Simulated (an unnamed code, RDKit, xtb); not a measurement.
# C4H8OS2: ranking a sample of isomers, part 2 of 2

Which of a sample of isomers of C4H8OS2 is the most stable in the gas at 298.15 K, and what are its properties? The sample is small against all isomers, and the most stable one of this formula need not be in it.

xtb, the unnamed code and PySCF; isolated molecules. The steps go on from the part before.

## (9) The final energy

Single points at CCSD(T)/def2-SVP + MP2/def2-TZVPP - MP2/def2-SVP on the refined geometries decide the order.

c897a, CCSD(T)/def2-SVP:

Input file input.yaml:

```yaml
crystal:
  periodic: [false, false, false]
  atoms:
    - symbol: C
      position_ang: [0.036113, 0.018039, 1.513246]
    - symbol: C
      position_ang: [0.972976, 0.246511, 0.334438]
    - symbol: C
      position_ang: [1.346119, -1.567475, -1.177803]
    - symbol: C
      position_ang: [-1.236094, -0.760723, 1.220047]
    - symbol: O
      position_ang: [1.661022, -0.941344, 0.004052]
    - symbol: S
      position_ang: [-0.452924, -1.920198, -1.408063]
    - symbol: S
      position_ang: [-0.999122, -2.424375, 0.508363]
    - symbol: H
      position_ang: [-0.253684, 1.003291, 1.920109]
    - symbol: H
      position_ang: [0.614398, -0.493267, 2.299686]
    - symbol: H
      position_ang: [1.733137, 0.992071, 0.619500]
    - symbol: H
      position_ang: [0.424820, 0.644046, -0.538307]
    - symbol: H
      position_ang: [1.909141, -2.510960, -1.196683]
    - symbol: H
      position_ang: [1.600445, -0.973306, -2.079798]
    - symbol: H
      position_ang: [-1.796496, -0.941110, 2.152620]
    - symbol: H
      position_ang: [-1.902387, -0.209549, 0.538158]
basis:
  gaussian:
    orbitals: def2-SVP
correlation:
  method: ccsd_t
  frozen_orbitals: {S: 5, H: 0, O: 1, C: 1}
```

Launch:

```sh
dft run input.yaml --threads 4 --pin off --max-ram 7830MiB --events-out events.jsonl --progress --plain --runs-dir runs
```

What it wrote (excerpt; [...] marks lines left out):

```text
Warning: RAYON_NUM_THREADS=4 ignored (pool sized by the plan → 4); use --threads N
Functional definition: HF
  name "HF"
[...]
1451 factors; integrals over basis functions are off by at most 1.2e-3 eV
[...]
mean field -27908.15143518 eV, -1025.6056484186 hartree, gradient 2.0e-6 eV, S^2 0.000000; 0 other end points of the search recorded, 0 dependent functions left out
15 core orbitals not correlated: weight in the atoms' cores, before any rotation towards them, 1.000 or more for the frozen orbitals, at most 0.000 for the correlated occupied ones
reference -27908.15143518 eV, -1025.6056484186 hartree; 21, 21 occupied and 110, 110 virtual orbitals, 1451 factors
second order -27.21313981 eV of doubles, -0.00000000 eV of singles
cycle   1  -28.30439964 eV  change    -1.1e0 eV  update   1.2e-1
[...]
cycle   9  -29.19413410 eV  change   -2.0e-5 eV  update   3.1e-5
perturbative correction -0.96220679 eV, -0.0353604473 hartree
Total energy: -27938.30777607 eV, -1026.7138735055 hartree
```

It took 22 s on 4 threads of Intel Xeon Platinum 8175M at 2.50GHz (Skylake/Cascade Lake), shared host; peak memory 1.2 GiB.

## (10) c897a at MP2/def2-TZVPP

Input file input.yaml:

```yaml
crystal:
  periodic: [false, false, false]
  atoms:
    - {symbol: C, position_ang: [0.036113, 0.018039, 1.513246]}
    - {symbol: C, position_ang: [0.972976, 0.246511, 0.334438]}
    - {symbol: C, position_ang: [1.346119, -1.567475, -1.177803]}
    - {symbol: C, position_ang: [-1.236094, -0.760723, 1.220047]}
    - {symbol: O, position_ang: [1.661022, -0.941344, 0.004052]}
    - {symbol: S, position_ang: [-0.452924, -1.920198, -1.408063]}
    - {symbol: S, position_ang: [-0.999122, -2.424375, 0.508363]}
    - {symbol: H, position_ang: [-0.253684, 1.003291, 1.920109]}
    - {symbol: H, position_ang: [0.614398, -0.493267, 2.299686]}
    - {symbol: H, position_ang: [1.733137, 0.992071, 0.619500]}
    - {symbol: H, position_ang: [0.424820, 0.644046, -0.538307]}
    - {symbol: H, position_ang: [1.909141, -2.510960, -1.196683]}
    - {symbol: H, position_ang: [1.600445, -0.973306, -2.079798]}
    - {symbol: H, position_ang: [-1.796496, -0.941110, 2.152620]}
    - {symbol: H, position_ang: [-1.902387, -0.209549, 0.538158]}
basis:
  gaussian:
    orbitals: def2-TZVPP
magnetization:
  spin_polarized: false
  initial_magnetization: 0
correlation:
  method: mp2
  frozen_orbitals: {S: 5, H: 0, O: 1, C: 1}
```

Launch:

```sh
dft run input.yaml --threads 4 --pin off --max-ram 7830MiB --events-out events.jsonl --progress --plain --runs-dir runs
```

What it wrote:

```text
Warning: RAYON_NUM_THREADS=4 ignored (pool sized by the plan → 4); use --threads N
Functional definition: HF
  name "HF"
  exchange = exact_x
  correlation = 0
2075 factors; integrals over basis functions are off by at most 1.2e-3 eV
mean field evaluation 1: about -27918.2760 eV, gradient 3.8e1 eV
mean field evaluation 2: about -27918.8040 eV, gradient 3.8e1 eV
mean field evaluation 4: about -27922.8365 eV, gradient 6.0e0 eV
mean field evaluation 8: about -27922.9442 eV, gradient 3.6e-1 eV
mean field -27922.94482092 eV, -1026.1492953170 hartree, gradient 5.6e-6 eV, S^2 0.000000; 0 other end points of the search recorded, 0 dependent functions left out
15 core orbitals not correlated: weight in the atoms' cores, before any rotation towards them, 1.000 or more for the frozen orbitals, at most 0.000 for the correlated occupied ones
reference -27922.94482092 eV, -1026.1492953170 hartree; 21, 21 occupied and 315, 315 virtual orbitals, 2075 factors
second order -34.45162303 eV of doubles, -0.00000000 eV of singles
Total energy: -27957.39644395 eV, -1027.4153691114 hartree
```

It took 14 s on 4 threads of Intel Xeon Platinum 8175M at 2.50GHz (Skylake/Cascade Lake), shared host; peak memory 1.4 GiB.

## (11) c829b at CCSD(T)/def2-SVP

Input file input.yaml:

```yaml
crystal:
  periodic: [false, false, false]
  atoms:
    - symbol: C
      position_ang: [-0.648581, -1.025615, 3.129067]
    - symbol: C
      position_ang: [-1.185405, -0.439834, 1.862415]
    - symbol: C
      position_ang: [-0.472143, 0.569055, -0.168426]
    - symbol: C
      position_ang: [0.843348, 0.927708, -0.812176]
    - symbol: O
      position_ang: [-0.187102, -0.046492, 1.080566]
    - symbol: S
      position_ang: [-2.770798, -0.297739, 1.490654]
    - symbol: S
      position_ang: [1.803739, 2.164368, 0.109820]
    - symbol: H
      position_ang: [0.050610, -1.843247, 2.893182]
    - symbol: H
      position_ang: [-1.462573, -1.396336, 3.759494]
    - symbol: H
      position_ang: [-0.076304, -0.257511, 3.673839]
    - symbol: H
      position_ang: [-1.102982, 1.456276, 0.001141]
    - symbol: H
      position_ang: [-1.050016, -0.135378, -0.790928]
    - symbol: H
      position_ang: [0.646742, 1.380950, -1.795005]
    - symbol: H
      position_ang: [1.450559, 0.025379, -0.981993]
    - symbol: H
      position_ang: [1.912495, 1.428851, 1.236336]
basis:
  gaussian:
    orbitals: def2-SVP
correlation:
  method: ccsd_t
  frozen_orbitals: {S: 5, H: 0, O: 1, C: 1}
```

Launch:

```sh
dft run input.yaml --threads 4 --pin off --max-ram 7830MiB --events-out events.jsonl --progress --plain --runs-dir runs
```

What it wrote (excerpt; [...] marks lines left out):

```text
Warning: RAYON_NUM_THREADS=4 ignored (pool sized by the plan → 4); use --threads N
Functional definition: HF
  name "HF"
[...]
1454 factors; integrals over basis functions are off by at most 1.2e-3 eV
[...]
mean field -27908.41373541 eV, -1025.6152877740 hartree, gradient 1.6e-6 eV, S^2 0.000000; 0 other end points of the search recorded, 0 dependent functions left out
15 core orbitals not correlated: weight in the atoms' cores, before any rotation towards them, 1.000 or more for the frozen orbitals, at most 0.000 for the correlated occupied ones
reference -27908.41373541 eV, -1025.6152877740 hartree; 21, 21 occupied and 110, 110 virtual orbitals, 1454 factors
second order -27.18790535 eV of doubles, -0.00000000 eV of singles
cycle   1  -28.15293444 eV  change   -9.7e-1 eV  update   1.3e-1
[...]
cycle  10  -29.12769825 eV  change    1.4e-5 eV  update   2.8e-5
perturbative correction -0.99678665 eV, -0.0366312337 hartree
Total energy: -27938.53822031 eV, -1026.7223421752 hartree
```

Wall time 26 s (4 threads of Intel Xeon Platinum 8175M at 2.50GHz (Skylake/Cascade Lake), shared host); peak memory 1.2 GiB.

## (12) Free energies and the winner

Energies in kcal/mol from c068d; G adds the thermal terms to the CCSD(T)/def2-SVP + MP2/def2-TZVPP - MP2/def2-SVP energy. The columns left of the relaxed level are at the tight-binding geometries.

```csv
label,SMILES,spin,GFN2-xTB,HF/STO-3G,r2SCAN-D4/def2-SVP,PBE0-D3(BJ)/def2-SVP,HF/def2-SVP,MP2/def2-SVP,CCSD(T)/def2-SVP + MP2/def2-TZVPP - MP2/def2-SVP,G,share at equilibrium,T1
c068d,CSS[C@H](C)C=O,singlet,0.0,0.0,0.0,0.0,0.0,0.0,0.0,0.0,89.0 %,0.013
c943b,CCSSCC=O,singlet,-1.6,0.0,0.7,0.4,1.3,1.3,0.5,1.3,10.8 %,0.013
c829b,CC(=S)OCCS,singlet,-0.8,6.4,-2.0,-0.6,-1.3,-1.4,3.6,3.7,0.2 %,0.015
c897a,C1COCSSC1,singlet,-17.2,-27.4,-0.4,-2.2,4.8,4.1,2.6,8.4,< 0.1 %,0.011
c131a,S[C@@H]1COC[C@@H]1S,singlet,-3.6,-17.7,4.9,1.7,6.9,2.8,7.3,8.8,< 0.1 %,0.010
```

Lowest found: c068d, `CSS[C@H](C)C=O`, a singlet. Bond lengths: C2–C3 1.514 Å, C2–C4 1.512 Å, C4–O5 1.201 Å, C1–S6 1.812 Å, C2–S7 1.847 Å, S6–S7 2.057 Å, C1–H8 1.101 Å, C1–H9 1.098 Å, C1–H10 1.099 Å, C2–H11 1.103 Å, C3–H12 1.099 Å, C3–H13 1.100 Å, C3–H14 1.100 Å, C4–H15 1.119 Å. Some angles: C3–C2–C4 113.0°, C3–C2–S7 109.3°, C4–C2–S7 107.1°, C2–C4–O5 123.9°, C1–S6–S7 102.1°, C2–S7–S6 102.9°, C2–C3–H12 111.2°, C2–C3–H13 109.6°, C2–C3–H14 110.9°, C3–C2–H11 111.7°.

```xyz
15

C    -1.5125    0.9130    0.5338
C     1.3120   -1.2573   -0.6334
C     1.4918   -1.9794   -1.9516
C     2.4209   -1.5438    0.3537
O     3.3777   -2.2262    0.1056
S    -0.6345   -0.3203    1.5288
S    -0.2687   -1.8027    0.1510
H    -1.7732    1.7308    1.2230
H    -2.4319    0.4877    0.1095
H    -0.8746    1.3134   -0.2671
H     1.2314   -0.1660   -0.7729
H     0.6961   -1.7137   -2.6609
H     2.4669   -1.7163   -2.3864
H     1.4891   -3.0698   -1.8053
H     2.2731   -1.0791    1.3605
```

## (13) What came out

What follows sums up all 2 parts.

```
                                 quantity                                                                     value
                   lowest structure found                                                   CSS[C@H](C)C=O, singlet
                            next finalist                               CCSSCC=O, singlet, 1.3 kcal/mol higher in G
share at equilibrium, among the finalists                                                                    89.0 %
                                   funnel  46 starts, 45 minima at GFN2-xTB, 19 screening runs, 6 relaxed, 5 ranked
```

`CSS[C@H](C)C=O` comes out lowest. Its margin of 1.3 kcal/mol is inside the likely error of CCSD(T)/def2-SVP + MP2/def2-TZVPP - MP2/def2-SVP with harmonic terms (about 1.5 kcal/mol), so the order of the first two is not settled. GFN2-xTB favours the singlet C1COCSSC1 (c897b, not a finalist); HF/STO-3G and PBE0-D3(BJ)/def2-SVP favour the singlet C1COCSSC1; r2SCAN-D4/def2-SVP, HF/def2-SVP and MP2/def2-SVP favour the singlet CC(=S)OCCS. 9 minima inside the window were never screened. Lowest found is not proven lowest: the search is finite, and each finalist counts with one conformer. Only 14 drawn patterns were tried, so whole families of isomers are missing, and the result ranks this sample alone.
